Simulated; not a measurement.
# SrFeO3: the cost of one run

Computed with an electronic-structure code (DFT PBE+U, scalar-relativistic, plane waves, PAW, unless a step's input says otherwise).

6 further runs of the same task are left out: 6 set aside as unsound or not needed.

### 1 The system as given

The structure is cubic, space group Pm-3m (No. 221). The conventional cell has a = 3.896 Å, b = 3.896 Å, c = 3.896 Å, α = 90.00°, β = 90.00°, γ = 90.00°. Sr (site symmetry m-3m) is surrounded by 12 O at 2.75 Å. Fe (site symmetry m-3m) has 6 O at 1.95 Å as nearest neighbours. O (site symmetry 4/mmm) is surrounded by 2 Fe at 1.95 Å and 4 Sr at 2.75 Å.

Coordinates:

```
Sr Fe O
1.0
     0.00000    3.89610    3.89610
     3.89610    0.00000    3.89610
     3.89610    3.89610    0.00000
Sr Fe O
2 2 6
Direct
  0.00000 0.00000 0.00000
  0.50000 0.50000 0.50000
  0.25000 0.25000 0.25000
  0.75000 0.75000 0.75000
  0.50000 0.00000 0.00000
  0.00000 0.50000 0.00000
  0.00000 0.00000 0.50000
  0.00000 0.50000 0.50000
  0.50000 0.00000 0.50000
  0.50000 0.50000 0.00000
```

### 2 Coarse mesh, to find the state of the open shells

input.yaml reads:

```yaml
crystal:
  lattice:
    - [0.0, 3.8960990392, 3.8960990392]
    - [3.8960990392, 0.0, 3.8960990392]
    - [3.8960990392, 3.8960990392, 0.0]
  atoms:
    - { symbol: Sr, position: [0.0, 0.0, 0.0] }
    - { symbol: Fe, position: [0.25, 0.25, 0.25], spin: 4.0 }
    - { symbol: O, position: [0.5, 0.0, 0.0] }
    - { symbol: O, position: [0.0, 0.5, 0.0] }
    - { symbol: O, position: [0.0, 0.0, 0.5] }
    - { symbol: Sr, position: [0.5, 0.5, 0.5] }
    - { symbol: Fe, position: [0.75, 0.75, 0.75], spin: -4.0 }
    - { symbol: O, position: [1.0, 0.5, 0.5] }
    - { symbol: O, position: [0.5, 1.0, 0.5] }
    - { symbol: O, position: [0.5, 0.5, 1.0] }
basis:
  ecutwfc: 420
  ecutrho_ratio: 4
kpoints:
  mp_grid: { grid: [3, 3, 3] }
hamiltonian:
  xc: pbe
  hubbard: { sites: [{ species: Fe, l: d, u_eff: 4.0 }] }
scf:
  occupations: { method: gaussian, width: 0.05 }
output:
  forces: true
  stress: true
  eigenvalues: true
  populations: true
  hubbard: { sites: [{ species: Fe, l: d }] }
magnetization:
  spin_polarized: true
```

Started as:

```console
$ dft run input.yaml --threads 8 --pin off --max-ram 22528MiB --backend cpu --events-out ev --progress --plain --runs-dir out
```

What time and memory should one allow on 8 threads of Intel Xeon at 2.70GHz, shared host?

About 2.9 s, with a peak of 0.57 GiB.
